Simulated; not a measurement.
# Ir3C: a trial structure relaxed, part 2 of 4

Where does Ir3C go from the start given, A15 type (Pm-3n, No. 223)?

DFT PBE, scalar-relativistic, plane waves, PAW.

## (3) Coarse relaxation (candidate A)

Contents of input.yaml:

```yaml
crystal:
  lattice:
    - [4.6276869397, 0.0, 0.0]
    - [0.0, 4.6276869397, 0.0]
    - [0.0, 0.0, 4.6276869397]
  atoms:
    - { symbol: Ir, position: [0.0, 0.5, 0.25] }
    - { symbol: Ir, position: [0.0, 0.5, 0.75] }
    - { symbol: Ir, position: [0.25, 0.0, 0.5] }
    - { symbol: Ir, position: [0.75, 0.0, 0.5] }
    - { symbol: Ir, position: [0.5, 0.75, 0.0] }
    - { symbol: Ir, position: [0.5, 0.25, 0.0] }
    - { symbol: C, position: [0.0, 0.0, 0.0] }
    - { symbol: C, position: [0.5, 0.5, 0.5] }
basis:
  ecutwfc: 420
kpoints:
  mp_grid: { grid: [4, 4, 4] }
hamiltonian:
  xc: pbe
scf:
  occupations: { method: gaussian, width: 0.1 }
  lower_state_search: "off"
output:
  forces: true
  stress: true
  eigenvalues: true
relax:
  adjacent_minimum: "off"
  f_tol: 0.04
  max_steps: 70
  cell: { stress_tol: 0.4 }
```

Command:

```console
dft run input.yaml --threads 1 --pin off --max-ram 2560MiB --backend cpu --events-out ev --progress --plain --runs-dir out
```

What it wrote:

```text
Warning: RAYON_NUM_THREADS=1 ignored (pool sized by the plan → 1); use --threads N
Engine: dft, aarch64-unknown-linux-gnu
Pseudopotentials: kind: paw
Pseudopotential: Ir, paw, valence charge 17, recommended cutoff 420 eV (normal), Ir.paw
Pseudopotential: C, paw, valence charge 4, recommended cutoff 420 eV (normal), C.paw
Functional definition: PBE
  parameter kappa = 0.804
  parameter beta = 0.06672455060314922
  exchange = pbe_x(kappa = kappa, mu = beta*pi^2/3)
  correlation = pbe_c(beta = beta)
Crystal: 8 atoms, lattice volume = 99.104 Å³
Basis set: ecut = 420 eV, 1935 PW (Γ), exchange–correlation on 64×64×64 points (8 copies of the dense FFT grid, shifted against one another)
Bands: 66, of which v1, the nominal top of the filled ones, is band 55 counted from 1 (54 counted from 0)
Symmetry: 48 space group operations
Space group: Pm-3n (ITA 223), of the structure as read, at distance tolerance 4.6e-5 Å
k-points: 10 of 64
Non-local potential: Ir, projectors of the file, l = 0: 3, l = 1: 2, l = 2: 2, l = 3: 1
Non-local potential: C, projectors of the file, l = 0: 2, l = 1: 2, l = 2: 1
PAW form: soft (Blöchl's): semilocal exchange-correlation on the pseudo side does not see the compensation charge
PAW one-centre angular grid: Ir, 590 points (default); XC on 64 Gauss nodes
PAW one-centre angular grid: C, 110 points (default); XC on 64 Gauss nodes
Initial density: superposition of atomic densities (neutral atoms: chi_scale 0, normalization atom), corrected by the library's trained network
Initial wavefunctions: pseudopotential atomic-orbital guess
Functional: x = pbe(κ = 0.804, μ = 0.2195149727645171), c = pbe(β = 0.06672455060314922)
SCF iter   1: F=—  HF=-72096.353021 eV  |F-HF|=—  |Δ(HF+E_count)|=         —  Δρ=2.18e-2  dr2=4.34e-1  ethr=1.77e-3  ⟨swp⟩=5.3  Hψ=2180  notcnv=0
preconditioner: auto → Kerker (q_TF=auto, 2.776 Å⁻¹)  [metal: Δε(μ)=0.050 eV  Ē_g=6.476 eV  σ=0.100 eV  W_gap=0.26  n_scr=32 (ndim 8)  ℏωp=29.4 eV  f_vac=0.000  D(μ)=7.99/eV (n_scr^D=80)]
SCF iter   2: F=—  HF=-72096.297152 eV  |F-HF|=—  |Δ(HF+E_count)|=   5.59e-2  Δρ=1.20e-2  dr2=1.39e-1  ethr=3.95e-4  ⟨swp⟩=1.0  Hψ=760  notcnv=0  defer=1
SCF iter   3: F=—  HF=-72096.271064 eV  |F-HF|=—  |Δ(HF+E_count)|=   2.61e-2  Δρ=1.02e-3  dr2=7.96e-4  ethr=1.27e-4  ⟨swp⟩=2.0  Hψ=926  notcnv=0  defer=1
SCF iter   4: F=—  HF=-72096.270930 eV  |F-HF|=—  |Δ(HF+E_count)|=   1.34e-4  Δρ=1.98e-4  dr2=3.28e-5  ethr=7.24e-7  ⟨swp⟩=2.0  Hψ=904  notcnv=0  defer=1
SCF iter   5: F=—  HF=-72096.270789 eV  |F-HF|=—  |Δ(HF+E_count)|=   1.41e-4  Δρ=3.85e-5  dr2=1.06e-6  ethr=2.98e-8  ⟨swp⟩=2.2  Hψ=901  notcnv=0  defer=7
SCF iter   6: F=-72096.270789 eV  HF=-72096.270789 eV  |F-HF|=6.59e-9  |Δ(HF+E_count)|=   2.99e-8  Δρ=7.83e-6  dr2=2.78e-8  ethr=9.09e-11  ⟨swp⟩=8.1  Hψ=2493  notcnv=0
SCF 1 converged in 6 iterations: F = -72096.270789 eV  dr2 = 2.78e-8
relax step   1: F+E_penalty+E_count = -72096.27078881 eV  Δ(F+E_penalty+E_count) = +0.000e0 eV  max|allowed force component| = 1.807e-17 eV/Å  Δτ_max = 0.0000 Å  P = +38.954 GPa  Ω = 99.104 Å³  (6 SCF iters, dr2 threshold 1.00e-7 eV, accepted)
Crystal: 8 atoms, lattice volume = 114.316 Å³
Basis set: ecut = 420 eV, 2205 PW (Γ), exchange–correlation on 64×64×64 points (8 copies of the dense FFT grid, shifted against one another)
Initial density: handed on by an earlier stage of this run
Initial wavefunctions: those handed on with the density
iter 1 solved again at ethr=9.55e-5 eV; its pass at ethr=3.10e-3 eV (dr2=1.05e-1 eV) is discarded
SCF iter   1: F=—  HF=-72097.570526 eV  |F-HF|=—  |Δ(HF+E_count)|=         —  Δρ=8.44e-3  dr2=1.07e-1  ethr=9.55e-5  ⟨swp⟩=1.0  Hψ=2653  notcnv=0
preconditioner: auto → Kerker (q_TF=auto, 2.711 Å⁻¹)  [metal: Δε(μ)=0.027 eV  Ē_g=5.487 eV  σ=0.100 eV  W_gap=0.15  n_scr=32 (ndim 8)  ℏωp=27.3 eV  f_vac=0.000  D(μ)=11.67/eV (n_scr^D=170)]
SCF iter   2: F=—  HF=-72097.560368 eV  |F-HF|=—  |Δ(HF+E_count)|=   1.02e-2  Δρ=4.55e-3  dr2=3.09e-2  ethr=9.55e-5  ⟨swp⟩=1.0  Hψ=660  notcnv=0
SCF iter   3: F=—  HF=-72097.555614 eV  |F-HF|=—  |Δ(HF+E_count)|=   4.75e-3  Δρ=5.50e-4  dr2=2.51e-4  ethr=2.81e-5  ⟨swp⟩=2.0  Hψ=931  notcnv=0
SCF iter   4: F=—  HF=-72097.555570 eV  |F-HF|=—  |Δ(HF+E_count)|=   4.46e-5  Δρ=1.18e-4  dr2=1.49e-5  ethr=2.29e-7  ⟨swp⟩=2.5  Hψ=948  notcnv=0
iter 5 did not close the SCF: its close was put off for the readings that it lacked (scf_convergence_deferred on its scf_iter line)
SCF iter   5: F=-72097.555567 eV  HF=-72097.555568 eV  |F-HF|=3.64e-7  |Δ(HF+E_count)|=   1.84e-6  Δρ=2.25e-5  dr2=6.56e-7  ethr=1.35e-8  ⟨swp⟩=2.1  Hψ=967  notcnv=0
SCF iter   6: F=-72097.555568 eV  HF=-72097.555568 eV  |F-HF|=7.57e-10  |Δ(HF+E_count)|=   7.39e-9  Δρ=5.17e-6  dr2=2.03e-8  ethr=5.96e-10  ⟨swp⟩=2.0  Hψ=1922  notcnv=0
SCF 2 converged in 6 iterations: F = -72097.555568 eV  dr2 = 2.03e-8
relax step   2: F+E_penalty+E_count = -72097.55556778 eV  Δ(F+E_penalty+E_count) = -1.285e0 eV  max|allowed force component| = 4.438e-17 eV/Å  Δτ_max = 0.0000 Å  P = -5.757 GPa  Ω = 114.316 Å³  energy of the carried Pulay correction = -1.279e-2 eV  (6 SCF iters, dr2 threshold 8.00e-7 eV, accepted)
Crystal: 8 atoms, lattice volume = 112.102 Å³
Basis set: ecut = 420 eV, 2109 PW (Γ), exchange–correlation on 64×64×64 points (8 copies of the dense FFT grid, shifted against one another)
iter 1 solved again at ethr=1.25e-6 eV; its pass at ethr=3.10e-3 eV (dr2=1.37e-3 eV) is discarded
SCF iter   1: F=—  HF=-72097.606617 eV  |F-HF|=—  |Δ(HF+E_count)|=         —  Δρ=9.44e-4  dr2=1.17e-3  ethr=1.25e-6  ⟨swp⟩=1.2  Hψ=2557  notcnv=0
preconditioner: auto → Kerker (q_TF=auto, 2.720 Å⁻¹)  [metal: Δε(μ)=0.022 eV  Ē_g=5.600 eV  σ=0.100 eV  W_gap=0.12  n_scr=32 (ndim 8)  ℏωp=27.6 eV  f_vac=0.000  D(μ)=11.94/eV (n_scr^D=170)]
SCF iter   2: F=—  HF=-72097.606526 eV  |F-HF|=—  |Δ(HF+E_count)|=   9.18e-5  Δρ=5.16e-4  dr2=3.46e-4  ethr=1.07e-6  ⟨swp⟩=1.0  Hψ=660  notcnv=0
SCF iter   3: F=—  HF=-72097.606368 eV  |F-HF|=—  |Δ(HF+E_count)|=   1.57e-4  Δρ=6.86e-5  dr2=4.02e-6  ethr=3.15e-7  ⟨swp⟩=2.0  Hψ=936  notcnv=0
iter 4 did not close the SCF: its close was put off for the readings that it lacked (scf_convergence_deferred on its scf_iter line)
SCF iter   4: F=-72097.606368 eV  HF=-72097.606368 eV  |F-HF|=3.94e-8  |Δ(HF+E_count)|=   1.32e-7  Δρ=1.25e-5  dr2=1.35e-7  ethr=3.65e-9  ⟨swp⟩=2.5  Hψ=1026  notcnv=0
iter 5 did not close the SCF: its close was put off for the readings that it lacked (scf_convergence_deferred on its scf_iter line)
SCF iter   5: F=-72097.606368 eV  HF=-72097.606368 eV  |F-HF|=2.43e-9  |Δ(HF+E_count)|=   1.36e-8  Δρ=2.70e-6  dr2=6.79e-9  ethr=1.23e-10  ⟨swp⟩=2.5  Hψ=1144  notcnv=0
SCF iter   6: F=-72097.606368 eV  HF=-72097.606368 eV  |F-HF|=1.46e-11  |Δ(HF+E_count)|=  2.18e-10  Δρ=7.23e-7  dr2=3.25e-10  ethr=6.17e-12  ⟨swp⟩=1.0  Hψ=1779  notcnv=0
SCF 3 converged in 6 iterations: F = -72097.606368 eV  dr2 = 3.25e-10
relax step   3: F+E_penalty+E_count = -72097.60636816 eV  Δ(F+E_penalty+E_count) = -5.080e-2 eV  max|allowed force component| = 3.600e-17 eV/Å  Δτ_max = 0.0000 Å  P = -1.254 GPa  Ω = 112.102 Å³  energy of the carried Pulay correction = -1.104e-2 eV  (6 SCF iters, dr2 threshold 8.00e-7 eV, accepted)
Crystal: 8 atoms, lattice volume = 111.537 Å³
iter 1 solved again at ethr=8.16e-8 eV; its pass at ethr=3.10e-3 eV (dr2=8.97e-5 eV) is discarded
SCF iter   1: F=—  HF=-72097.609188 eV  |F-HF|=—  |Δ(HF+E_count)|=         —  Δρ=2.56e-4  dr2=8.80e-5  ethr=8.16e-8  ⟨swp⟩=2.0  Hψ=2506  notcnv=0
preconditioner: auto → Kerker (q_TF=auto, 2.722 Å⁻¹)  [metal: Δε(μ)=0.023 eV  Ē_g=5.636 eV  σ=0.100 eV  W_gap=0.13  n_scr=32 (ndim 8)  ℏωp=27.7 eV  f_vac=0.000  D(μ)=11.69/eV (n_scr^D=170)]
SCF iter   2: F=—  HF=-72097.609076 eV  |F-HF|=—  |Δ(HF+E_count)|=   1.12e-4  Δρ=1.37e-4  dr2=2.48e-5  ethr=8.00e-8  ⟨swp⟩=1.0  Hψ=660  notcnv=0
iter 3 did not close the SCF: its close was put off for the readings that it lacked (scf_convergence_deferred on its scf_iter line)
SCF iter   3: F=-72097.609072 eV  HF=-72097.609072 eV  |F-HF|=5.56e-8  |Δ(HF+E_count)|=   4.01e-6  Δρ=1.74e-5  dr2=2.77e-7  ethr=2.26e-8  ⟨swp⟩=2.0  Hψ=906  notcnv=0
iter 4 did not close the SCF: its close was put off for the readings that it lacked (scf_convergence_deferred on its scf_iter line)
SCF iter   4: F=-72097.609072 eV  HF=-72097.609072 eV  |F-HF|=5.09e-9  |Δ(HF+E_count)|=   3.07e-8  Δρ=3.61e-6  dr2=1.38e-8  ethr=2.52e-10  ⟨swp⟩=2.0  Hψ=922  notcnv=0
iter 5 did not close the SCF: its close was put off for the readings that it lacked (scf_convergence_deferred on its scf_iter line)
SCF iter   5: F=-72097.609072 eV  HF=-72097.609072 eV  |F-HF|=7.28e-11  |Δ(HF+E_count)|=   1.25e-9  Δρ=6.28e-7  dr2=2.47e-10  ethr=1.26e-11  ⟨swp⟩=2.4  Hψ=947  notcnv=0
SCF iter   6: F=-72097.609072 eV  HF=-72097.609072 eV  |F-HF|=1.46e-11  |Δ(HF+E_count)|=  5.82e-11  Δρ=1.13e-7  dr2=9.22e-12  ethr=1.00e-12  ⟨swp⟩=1.0  Hψ=1360  notcnv=0
SCF 4 converged in 6 iterations: F = -72097.609072 eV  dr2 = 9.22e-12
relax step   4: F+E_penalty+E_count = -72097.60907182 eV  Δ(F+E_penalty+E_count) = -2.704e-3 eV  max|allowed force component| = 4.525e-17 eV/Å  Δτ_max = 0.0000 Å  P = -0.017 GPa  Ω = 111.537 Å³  energy of the carried Pulay correction = -1.059e-2 eV  (6 SCF iters, dr2 threshold 8.00e-7 eV, accepted)
Basis set: ecut = 420 eV, 2109 PW (Γ), exchange–correlation on 72×72×72 points (8 copies of the dense FFT grid, shifted against one another)
Initial wavefunctions: pseudopotential atomic-orbital guess (no wavefunctions were taken with the density)
iter 1 solved again at ethr=1.99e-7 eV; its pass at ethr=3.10e-3 eV (dr2=2.19e-4 eV) is discarded
SCF iter   1: F=—  HF=-72097.621761 eV  |F-HF|=—  |Δ(HF+E_count)|=         —  Δρ=6.60e-4  dr2=5.32e-5  ethr=1.99e-7  ⟨swp⟩=3.0  Hψ=3614  notcnv=0
preconditioner: auto → Kerker (q_TF=auto, 2.722 Å⁻¹)  [metal: Δε(μ)=0.023 eV  Ē_g=5.636 eV  σ=0.100 eV  W_gap=0.13  n_scr=32 (ndim 8)  ℏωp=27.7 eV  f_vac=0.000  D(μ)=11.67/eV (n_scr^D=170)]
SCF iter   2: F=—  HF=-72097.622255 eV  |F-HF|=—  |Δ(HF+E_count)|=   4.94e-4  Δρ=3.41e-4  dr2=1.27e-5  ethr=4.84e-8  ⟨swp⟩=2.0  Hψ=695  notcnv=0
SCF iter   3: F=—  HF=-72097.622455 eV  |F-HF|=—  |Δ(HF+E_count)|=   2.00e-4  Δρ=1.51e-5  dr2=5.95e-8  ethr=1.16e-8  ⟨swp⟩=2.0  Hψ=954  notcnv=0
SCF iter   4: F=—  HF=-72097.622465 eV  |F-HF|=—  |Δ(HF+E_count)|=   9.20e-6  Δρ=1.87e-6  dr2=1.85e-9  ethr=5.40e-11  ⟨swp⟩=2.0  Hψ=1211  notcnv=0
iter 5 did not close the SCF: its close was put off for the readings that it lacked (scf_convergence_deferred on its scf_iter line)
SCF iter   5: F=-72097.622465 eV  HF=-72097.622465 eV  |F-HF|=4.37e-11  |Δ(HF+E_count)|=  2.47e-10  Δρ=2.57e-7  dr2=8.24e-11  ethr=1.68e-12  ⟨swp⟩=2.0  Hψ=935  notcnv=0
SCF iter   6: F=-72097.622465 eV  HF=-72097.622465 eV  |F-HF|=2.91e-11  |Δ(HF+E_count)|=  1.46e-11  Δρ=6.85e-8  dr2=4.36e-12  ethr=1.00e-12  ⟨swp⟩=1.0  Hψ=1360  notcnv=0
SCF 5 converged in 6 iterations: F = -72097.622465 eV  dr2 = 4.36e-12
relax step   5: F+E_penalty+E_count = -72097.62246452 eV  Δ(F+E_penalty+E_count) = -1.339e-2 eV  max|allowed force component| = 2.559e-17 eV/Å  Δτ_max = 0.0000 Å  P = +0.088 GPa  Ω = 111.537 Å³  stress off target by 8.75e-2 GPa  SCF on the basis re-selected at this cell (its energy is not comparable with the rows above)  (6 SCF iters)
basis re-selected at this cell: Δ(F+E_penalty+E_count) = -1.339e-2 eV, ΔP = +0.105 GPa vs the last step (what re-selecting the basis moved, of the pressure what is left beyond the Pulay correction that the steps carried, after the strain that the cell walked since its last selection, with what the two solves' SCF thresholds leave and, on support functions, any second-order correction that the steps lacked; it is no measure of the basis error at this ecutwfc). The dense FFT grid was sized anew with the basis: this SCF ran on 36×36×36 points, the steps before it on 32×32×32, so part of this shift can come from that change (see relax.cell in the input reference). This SCF's stress stands 8.75e-2 GPa from its target on what of the cell is left free (relax.cell.stress_tol is 4.00e-1 GPa) and its largest allowed force component is 2.56e-17 eV/Å (relax.f_tol is 4.00e-2 eV/Å): within both
SCF converged after 6 iterations
Free energy (F): -72097.622465 eV
Harris-Foulkes:  -72097.622465 eV  (|F-HF|=2.91e-11)
Internal energy: -72097.564162 eV  (E = F + TS)
E sigma→0 (E₀):  -72097.593313 eV
Entropy (-TS):   -0.058302 eV (-7.288 meV/atom)
Fermi energy:    20.405130 eV
--- Per-component energies (eV) ---
  E_band       = -882.876395
  E_kinetic    = 3889.881626
  E_local      = -8248.227102  (includes V_loc(G=0)·N_el)
  E_nonlocal   = 501.058117
  E_hartree    = 3141.040749
  E_xc         = -1692.310197
  E_vxc        = -1903.885602  (∫ρ·V_xc dr)
  E_paw        = -55538.060224  (= ΣΔE_a)
  E_vpaw       = -1403.785363  (= ΣTr[D̂ρ^β])
  E_aug_tail   = 0.000345  (compensation charges beyond the density's cutoff)
  E_ewald      = -14150.947477
  E_smearing   = -0.058302  (= −TS)
  E_closure    = 0.000000  (closes the sum)
  Σ components = -72097.622465   (vs F -72097.622465, Δ=0.00e0)
--- Forces (eV/Å), atoms counted from 1 ---
  atom   1  Ir    -0.00000000     0.00000000    -0.00000000
  atom   2  Ir     0.00000000    -0.00000000     0.00000000
  atom   3  Ir    -0.00000000     0.00000000    -0.00000000
  atom   4  Ir    -0.00000000    -0.00000000     0.00000000
  atom   5  Ir    -0.00000000    -0.00000000    -0.00000000
  atom   6  Ir     0.00000000    -0.00000000     0.00000000
  atom   7  C      0.00000000     0.00000000    -0.00000000
  atom   8  C      0.00000000     0.00000000     0.00000000
  max |Σ_I F_I| component: 3.93e-17 eV/Å
--- Stress (GPa, compression-positive) ---
        0.087521       0.000000      -0.000000
        0.000000       0.087521      -0.000000
       -0.000000      -0.000000       0.087521
  P = ⅓ Tr σ = 0.0875 GPa (0.875 kbar)
--- Band table (eV; the first three rows and the last of 10) ---
  k-point 0: bands = ["-72.0236", "-72.0036", "-72.0036", "-71.9025", "-71.9025", "-71.9025", "-29.8308", "-29.8308", "-29.7405", "-28.9143", "-28.9143", "-28.9143", "-28.6978", "-28.6978", "-28.6978", "-28.6876", "-28.6876", "-28.6876", "-28.6259", "-28.6259", "-28.6259", "-28.4698", "-28.4698", "-28.4698", "8.0518", "9.7075", "13.1818", "13.1818", "13.5183", "13.8568", "13.8568", "13.8568", "14.6329", "14.6329", "14.6329", "16.0697", "16.0697", "16.0697", "16.0708", "16.9746", "16.9746", "16.9746", "17.0692", "17.0692", "17.3477", "19.5502", "19.5502", "19.5502", "20.0451", "20.4479", "20.4479", "20.8552", "20.8552", "20.8552", "20.8565", "20.8565", "20.8565", "21.8429", "21.8429", "22.0827", "22.0827", "22.0827", "22.1878", "22.1878", "22.1878", "27.6764"]
  k-point 1: bands = ["-72.0182", "-72.0057", "-71.9914", "-71.9182", "-71.9025", "-71.9025", "-29.8239", "-29.7906", "-29.6070", "-28.9082", "-28.9082", "-28.8805", "-28.7332", "-28.7248", "-28.7248", "-28.6787", "-28.6702", "-28.6564", "-28.6564", "-28.6360", "-28.6360", "-28.6350", "-28.4705", "-28.4705", "8.4155", "9.6034", "12.8670", "12.9167", "14.0670", "14.0670", "14.2524", "14.4926", "14.5352", "14.7928", "14.7928", "15.1791", "15.8136", "15.8136", "16.2548", "16.9289", "17.0807", "17.1631", "17.1631", "17.2469", "18.3365", "19.0333", "19.4464", "19.4464", "19.9003", "19.9616", "20.0756", "20.4500", "20.4500", "20.7165", "20.7173", "20.7173", "20.8750", "21.1107", "21.1831", "21.9599", "21.9599", "22.2252", "22.2252", "23.1727", "23.2985", "25.7004"]
  k-point 2: bands = ["-72.0111", "-72.0111", "-71.9558", "-71.9558", "-71.9025", "-71.9025", "-29.8059", "-29.8059", "-29.1560", "-29.1560", "-28.9023", "-28.9023", "-28.8013", "-28.8013", "-28.7323", "-28.7323", "-28.6584", "-28.6584", "-28.6569", "-28.6569", "-28.6320", "-28.6320", "-28.4711", "-28.4711", "9.1708", "9.1708", "12.4578", "12.4578", "14.4572", "14.4572", "14.5978", "14.5978", "14.6168", "14.6168", "16.0602", "16.0602", "16.3877", "16.3877", "16.4881", "16.4881", "16.5260", "16.5260", "16.6616", "16.6616", "18.4058", "18.4058", "19.4675", "19.4675", "19.5306", "19.5306", "19.7395", "19.7395", "20.0545", "20.0545", "21.0127", "21.0127", "21.2890", "21.2890", "21.5342", "21.5342", "22.2299", "22.2299", "22.5197", "22.5197", "23.6470", "23.6470"]
  k-point 9: bands = ["-71.9566", "-71.9566", "-71.9566", "-71.9566", "-71.9566", "-71.9566", "-29.1662", "-29.1662", "-29.1662", "-29.1662", "-29.1662", "-29.1662", "-28.8557", "-28.8557", "-28.7227", "-28.7227", "-28.7227", "-28.7227", "-28.7227", "-28.7227", "-28.6687", "-28.6687", "-28.6687", "-28.6687", "9.7975", "9.7975", "14.3627", "14.3627", "14.3627", "14.3627", "14.3627", "14.3627", "15.8354", "15.8354", "15.8354", "15.8354", "15.8354", "15.8354", "17.0111", "17.0111", "17.0111", "17.0111", "17.0111", "17.0111", "17.2786", "17.2786", "17.2786", "17.2786", "19.4926", "19.4926", "19.4926", "19.4926", "19.4926", "19.4926", "19.7401", "19.7401", "20.4011", "20.4011", "20.4011", "20.4011", "20.4011", "20.4011", "25.0690", "25.0690", "25.0690", "25.0690"]
--- Relaxed structure (4 steps of the walk, 4 accepted, 1 SCFs on fresh bases) ---
  F+E_penalty+E_count = -72097.62246452 eV   max|allowed force component| = 2.559e-17 eV/Å   (the final SCF, on the basis selected at the relaxed cell)
  cell:  # Å, volume = 111.5369 Å³
    - [4.813632104642124, -2.527783052008247e-34, -1.1555579666323413e-33]
    - [-1.023150282955719e-33, 4.813632104642124, -1.925929944387236e-34]
    - [-1.2839532962581571e-33, -2.5679065925163143e-34, 4.813632104642124]
  atoms:
    - { symbol: Ir, position: [9.93835773825136e-35, 0.49999999999999994, 0.24999999999999997] }
    - { symbol: Ir, position: [9.071325438294869e-35, 0.49999999999999994, 0.7499999999999999] }
    - { symbol: Ir, position: [0.24999999999999997, 4.7551302700739205e-36, 0.49999999999999994] }
    - { symbol: Ir, position: [0.7499999999999999, -3.1660226328099016e-35, 0.49999999999999994] }
    - { symbol: Ir, position: [0.49999999999999994, 0.7499999999999999, 2.3843388248803987e-36] }
    - { symbol: Ir, position: [0.49999999999999994, 0.24999999999999997, 7.586532624619377e-36] }
    - { symbol: C, position: [-6.448552730926457e-35, -1.4753096478947295e-35, -1.3005484499347472e-36] }
    - { symbol: C, position: [0.49999999999999994, 0.49999999999999994, 0.49999999999999994] }
```

Run time: 20 s. Hardware: 1 thread of Arm Neoverse V2, shared host; peak memory 0.39 GiB.

Step by step:

| step | E - E(step 1) (eV/cell) | largest force component (eV/Å) | pressure (GPa) | volume (Å³) |
| --- | --- | --- | --- | --- |
| 1 | 0.0000 | 0.0000 | 38.95 | 99.10 |
| 2 | -1.2848 | 0.0000 | -5.76 | 114.32 |
| 3 | -1.3356 | 0.0000 | -1.25 | 112.10 |
| 4 | -1.3383 | 0.0000 | -0.02 | 111.54 |
| 5 | -1.3517 | 0.0000 | 0.09 | 111.54 |

Step 1 is the start. Step 5 repeats the geometry before it on a plane-wave basis chosen anew for that cell, so its energy need not be comparable with the rows above.

|  | before | after | change |
| --- | --- | --- | --- |
| a (Å) | 4.628 | 4.814 | +4.0 % |
| b (Å) | 4.628 | 4.814 | +4.0 % |
| c (Å) | 4.628 | 4.814 | +4.0 % |
| volume (Å³/atom) | 12.39 | 13.94 | +12.5 % |
| shortest distance (Å) | 2.314 | 2.407 | +4.0 % |
| space group (0.01 Å) | Pm-3n | Pm-3n | same |

Forces and stress were held to the start's 48 operations: a distortion of lower symmetry was not tested.

(Part 2 of 4 ends here.)
